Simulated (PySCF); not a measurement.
# C₇H₇F: runs on many settings, part 2 of 2

PySCF 2.14.0. Atoms count from 0. The steps go on from the part before.

## Step 5: Excited states and response: PBE0/def2-SVPD

Job settings and geometry (Å):

```
{"job": {"kind": "uv", "xc": "PBE0", "basis": "def2-SVPD", "nstates": 25, "ntriplets": 5, "tda": true, "scf": {"conv": 1e-11}}, "charge": 0, "multiplicity": 1}
C     -2.322431    -1.779364    -0.192531
C     -1.792480    -0.713315    -0.041765
C     -1.137472     0.533630     0.134338
C      0.315533     0.587587     0.081979
C      1.096777    -0.469477    -0.125907
C      2.582404    -0.414277    -0.180473
C     -1.896461     1.618199     0.344704
F     -1.365105     2.840000     0.522582
H     -2.799110    -2.704783    -0.323811
H      0.745246     1.570052     0.224873
H      0.650879    -1.446015    -0.266408
H      3.009967    -1.062481     0.584500
H      2.946519     0.598898    -0.028854
H      2.936072    -0.775934    -1.145987
H     -2.974753     1.625269     0.390848
```

Method: TDA PBE0/def2-SVPD, vertical, gas phase, core orbitals frozen in the response.

Log:

```text
final grid: 127664 points
cycle   1  E = -369.9420213503  dE =  1.099e+00  |g| = 5.237e-01  |ddm| = 1.448e+01
cycle   2  E = -369.8796145631  dE =  6.241e-02  |g| = 7.299e-01  |ddm| = 2.818e+00
cycle   3  E = -370.0013933850  dE = -1.218e-01  |g| = 1.420e-01  |ddm| = 1.665e+00
cycle   4  E = -370.0064945153  dE = -5.101e-03  |g| = 5.742e-02  |ddm| = 4.440e-01
cycle   5  E = -370.0072009777  dE = -7.065e-04  |g| = 2.350e-02  |ddm| = 1.319e-01
cycle   6  E = -370.0073174327  dE = -1.165e-04  |g| = 7.941e-03  |ddm| = 7.042e-02
cycle   7  E = -370.0073313563  dE = -1.392e-05  |g| = 2.566e-03  |ddm| = 1.919e-02
cycle   8  E = -370.0073329400  dE = -1.584e-06  |g| = 3.626e-04  |ddm| = 5.298e-03
cycle   9  E = -370.0073329698  dE = -2.976e-08  |g| = 1.009e-04  |ddm| = 1.114e-03
cycle  10  E = -370.0073329725  dE = -2.713e-09  |g| = 3.542e-05  |ddm| = 3.991e-04
cycle  11  E = -370.0073329727  dE = -2.665e-10  |g| = 1.412e-05  |ddm| = 9.961e-05
cycle  12  E = -370.0073329728  dE = -4.763e-11  |g| = 4.390e-06  |ddm| = 3.381e-05
cycle  13  E = -370.0073329728  dE = -6.480e-12  |g| = 5.912e-07  |ddm| = 1.161e-05
converged SCF energy = -370.0073329728

Static polarisability (au): isotropic 89.094, principal 53.274 97.244 116.763

Singlet excitations
state   eV       nm        f      main configurations
  1   5.6592    219.1   0.00263   H-2->L 0.84, H->L+2 0.08
  2   5.6647    218.9   0.49709   H->L 0.75, H-1->L 0.13
  3   5.7625    215.2   0.11495   H-1->L 0.60, H->L+1 0.28, H->L 0.10
  4   5.8538    211.8   0.00042   H->L+2 0.79, H-2->L 0.10
  5   6.2949    197.0   0.28803   H->L+1 0.58, H-1->L 0.15, H-2->L+2 0.09
  6   6.3729    194.5   0.00089   H->L+3 0.86
  7   6.7858    182.7   0.00041   H->L+4 0.91
  8   6.8841    180.1   0.00357   H->L+5 0.45, H-1->L+2 0.32
  9   7.1250    174.0   0.00428   H->L+5 0.43, H-1->L+2 0.29, H-2->L+1 0.17
 10   7.2386    171.3   0.00149   H-2->L+1 0.72, H-1->L+2 0.15
 11   7.4076    167.4   0.13326   H-1->L+1 0.54, H-2->L+2 0.19, H->L+1 0.08
 12   7.4576    166.3   0.00428   H-3->L 0.84
 13   7.5763    163.6   0.01115   H->L+6 0.77, H-3->L 0.10
 14   7.7651    159.7   0.00003   H->L+7 0.46, H-1->L+3 0.40
 15   7.8556    157.8   0.00982   H->L+7 0.42, H-1->L+3 0.37
 16   7.9803    155.4   0.00176   H->L+8 0.79
 17   8.0767    153.5   0.00308   H-5->L 0.80, H-6->L 0.11
 18   8.0974    153.1   0.14870   H-2->L+3 0.67, H-2->L+4 0.14, H-2->L+2 0.09
 19   8.1816    151.5   0.11556   H-4->L 0.69, H->L+10 0.11
 20   8.2823    149.7   0.00696   H-1->L+4 0.83
 21   8.4219    147.2   0.01263   H->L+9 0.52, H-1->L+5 0.31
 22   8.4420    146.9   0.00006   H-1->L+5 0.49, H->L+9 0.39
 23   8.5140    145.6   0.23769   H->L+10 0.44, H-2->L+2 0.19, H-1->L+1 0.11
 24   8.6730    143.0   0.00168   H-2->L+4 0.40, H-2->L+5 0.28, H->L+10 0.09
 25   8.7262    142.1   0.00080   H-6->L 0.80, H-5->L 0.10

Triplet excitations (Tamm-Dancoff, eV): 2.8904 4.3256 5.2726 5.4948 5.6586
```

Wall time 45 s (1 thread of Intel Xeon Platinum 8488C, shared host); peak memory 0.85 GiB.

The orbitals next to the gap, with their largest atomic shares:

| orbital | eV | atoms |
| --- | --- | --- |
| HOMO−3 | -10.09 | C4 26 %, C5 18 %, H10 14 % |
| HOMO−2 | -8.31 | C0 42 %, C1 41 %, C2 5 % |
| HOMO−1 | -7.97 | C0 26 %, C1 24 %, C3 19 % |
| HOMO | -6.56 | C6 21 %, C4 17 %, C2 15 % |
| LUMO | -1.14 | C6 29 %, C4 16 %, C2 15 % |
| LUMO+1 | 0.53 | C3 22 %, C0 18 %, C4 17 % |
| LUMO+2 | 0.69 | C0 24 %, C1 21 %, C6 11 % |

With each of the 25 states as a Gaussian band of 0.4 eV half-width at 1/e, the curve within the window shown has maxima at 216 nm (ε 26,000), 149 nm (ε 17,000) L/(mol cm). Beyond the last state computed it falls off for lack of states. The curve at chosen wavelengths:

nm, ε (L/mol/cm) and a bar:
```
      137       2061 
      141       7671 #######
      146      15714 #################
      150      17080 ###################
      154      13723 ###############
      158       9356 #########
      163       7177 ######
      167       6692 ######
      171       5282 ####
      176       3100 #
      180       2701 #
      184       4237 ###
      188       7368 #######
      193      11753 ############
      197      14441 ################
      201      16601 ##################
      205      19133 ######################
      210      23043 ###########################
      214      25455 ##############################
      218      25759 ##############################
      223      22555 ##########################
      227      18005 ####################
      231      13015 ##############
      235       8589 ########
      240       4553 ###
      244       2525 #
```

Further results of this job:

| property | computed |
| --- | --- |
| dipole moment (D) | 1.21 |
| polarisability (Å³) | 13.20 |
| HOMO–LUMO gap (eV) | 5.42 |
| −ε(HOMO) (eV) | 6.56 |

## Step 6: NMR shieldings: KT3/pcSseg-1

Same as in step 5 but for these lines:

```diff
@@ -1,2 +1,2 @@
-{"job": {"kind": "uv", "xc": "PBE0", "basis": "def2-SVPD", "nstates": 25, "ntriplets": 5, "tda": true, "scf": {"conv": 1e-11}}, "charge": 0, "multiplicity": 1}
+{"job": {"kind": "nmr", "xc": "KT3", "basis": "pcSseg-1", "pop": false, "scf": {"max_cycle": 79}}, "charge": 2, "multiplicity": 1}
 C     -2.322431    -1.779364    -0.192531
```

With the program's defaults for keys left out, this is: GIAO KT3/pcSseg-1 NMR shielding, non-relativistic, gas phase.

Log:

```text
final grid: 127664 points
cycle   1  E = -375.3163892615  dE =  1.851e+00  |g| = 7.708e-01  |ddm| = 3.816e+00
cycle   2  E = -373.1813942843  dE =  2.135e+00  |g| = 2.622e+00  |ddm| = 3.089e+00
cycle   3  E = -375.3360636296  dE = -2.155e+00  |g| = 7.233e-01  |ddm| = 2.508e+00
cycle   4  E = -375.2962158993  dE =  3.985e-02  |g| = 6.171e-01  |ddm| = 1.291e+00
cycle   5  E = -375.2955905580  dE =  6.253e-04  |g| = 6.266e-01  |ddm| = 1.223e+00
cycle   6  E = -375.4623947725  dE = -1.668e-01  |g| = 1.644e-01  |ddm| = 7.958e-01
cycle   7  E = -375.4702630481  dE = -7.868e-03  |g| = 8.130e-02  |ddm| = 2.713e-01
cycle   8  E = -375.4729169241  dE = -2.654e-03  |g| = 3.092e-02  |ddm| = 7.372e-02
cycle   9  E = -375.4731461188  dE = -2.292e-04  |g| = 2.067e-02  |ddm| = 1.934e-02
cycle  10  E = -375.4732873160  dE = -1.412e-04  |g| = 1.086e-02  |ddm| = 1.343e-02
cycle  11  E = -375.4733183738  dE = -3.106e-05  |g| = 6.584e-03  |ddm| = 7.380e-03
cycle  12  E = -375.4733363444  dE = -1.797e-05  |g| = 1.954e-03  |ddm| = 6.045e-03
cycle  13  E = -375.4733377831  dE = -1.439e-06  |g| = 3.506e-04  |ddm| = 2.233e-03
cycle  14  E = -375.4733378113  dE = -2.815e-08  |g| = 1.261e-04  |ddm| = 4.292e-04
cycle  15  E = -375.4733378148  dE = -3.516e-09  |g| = 7.237e-05  |ddm| = 1.610e-04
cycle  16  E = -375.4733378151  dE = -3.446e-10  |g| = 6.365e-05  |ddm| = 1.180e-04
cycle  17  E = -375.4733378163  dE = -1.152e-09  |g| = 1.094e-05  |ddm| = 6.303e-05
cycle  18  E = -375.4733378163  dE = -3.354e-11  |g| = 2.754e-06  |ddm| = 1.135e-05
converged SCF energy = -375.4733378163

GIAO shielding tensors (ppm)
atom      isotropic    diamagn.    paramagn.     s11        s22        s33       span
  0 C     -119.141     252.062    -371.203   -350.678    -14.213      7.469    358.148
  1 C      -38.114     245.895    -284.009   -158.735     -1.619     46.012    204.747
  2 C       34.509     262.052    -227.543    -54.578     20.736    137.370    191.948
  3 C       -1.869     256.913    -258.782   -161.285      1.830    153.849    315.134
  4 C      -67.777     257.374    -325.150   -283.923    -82.538    163.131    447.055
  5 C       96.270     251.306    -155.036     20.163    107.969    160.676    140.513
  6 C      -22.338     241.087    -263.424    -91.045    -51.262     75.294    166.340
  7 F      -74.706     469.287    -543.992   -452.059   -160.695    388.638    840.697
  8 H       14.731      32.492     -17.761     -1.335     22.168     23.361     24.697
  9 H       20.213      32.721     -12.508     11.766     20.846     28.028     16.262
 10 H       20.905      31.767     -10.862     14.187     20.702     27.827     13.640
 11 H       26.158      24.287       1.870     23.638     24.573     30.262      6.624
 12 H       26.884      27.942      -1.058     24.058     27.393     29.202      5.145
 13 H       26.157      24.280       1.877     23.639     24.575     30.258      6.620
 14 H       22.252      25.121      -2.869     19.526     19.852     27.379      7.852
```

Run time: 39 s. Hardware: 1 thread of Intel Xeon Platinum 8488C, shared host; peak memory 0.77 GiB.

A normal end doesn't make this result sound: the charge was changed to 2, at the geometry of the original. Its HOMO lies at -17.59 eV, against -6.42 eV in step 2 (PBE0/def2-SVP), a different level, so the two don't compare directly.

## Step 7: Run by run: NMR shifts

Isotropic shieldings (ppm) of some atoms, chosen among heavy atoms and hydrogens apart, with basis size and wall time:

| run | C6 | C4 | C3 | C2 | H14 | H8 | F7 | functions | time |
| --- | --- | --- | --- | --- | --- | --- | --- | --- | --- |
| PBE0/def2-SVP | 40.2 | 64.2 | 75.3 | 87.5 | 25.00 | 29.47 | 298.5 | 147 | 24 s |
| B3LYP/Sadlej pVTZ in chloroform | 29.6 | 49.9 | 69.4 | 82.0 | 24.21 | 28.44 | 302.7 | 255 | 67 s |

## Step 8: Outcome

This closing draws on all 2 parts.

| quantity | value |
| --- | --- |
| 13C shifts against TMS (PBE0/def2-SVP) | 156.0, 132.0, 120.8, 108.7, 82.8, 76.2, 20.2 ppm |
| 1H shifts against TMS (PBE0/def2-SVP, means over atoms taken as alike) | 6.81, 6.53, 6.36, 2.33, 1.86 ppm |
| 19F shifts against CFCl3 (PBE0/def2-SVP) | -89.6 ppm |
| largest coupling of the table (PBE0/aug-cc-pVDZ) | 1J(C,H) C0–H8, 283.6 Hz |
| lowest singlet (PBE0/def2-SVPD) | 5.66 eV (219 nm), f = 0.003 |
| brightest single state of those computed | state 2, 5.66 eV, f = 0.497 |
| lowest triplet | 2.89 eV |
| range of the shielding of C4 | 49.9 to 64.2 ppm |
| property runs in this session | 5, of which 0 failed and 1 gave unsound results |

What this shows: Single values in the summary come from the first sound run of each kind (PBE0/def2-SVP; PBE0/aug-cc-pVDZ; PBE0/def2-SVPD), which need not be the best level. At PBE0/def2-SVP: Shielding is most anisotropic at C1 (span 265 ppm, paramagnetic term -133 ppm). Of the pairs tabulated at PBE0/aug-cc-pVDZ, C0–H8 couples most strongly (283.6 Hz; Fermi contact 284.8 Hz). Couplings across rotatable bonds belong to this one conformer; where others are populated, the observed values are averages. The first singlet state (HOMO−2→LUMO 0.84, HOMO→LUMO+2 0.08) lies at 5.66 eV and is weak; of the 25 states computed, the strongest absorption comes from state 2 at 5.66 eV. The lowest triplet lies 2.77 eV below the lowest singlet. In ppm, C4 moves most: its shielding spreads over 14.3 ppm, from 49.9 (B3LYP/Sadlej pVTZ in chloroform) to 64.2 (PBE0/def2-SVP). Couplings from bases without tight functions are rough.
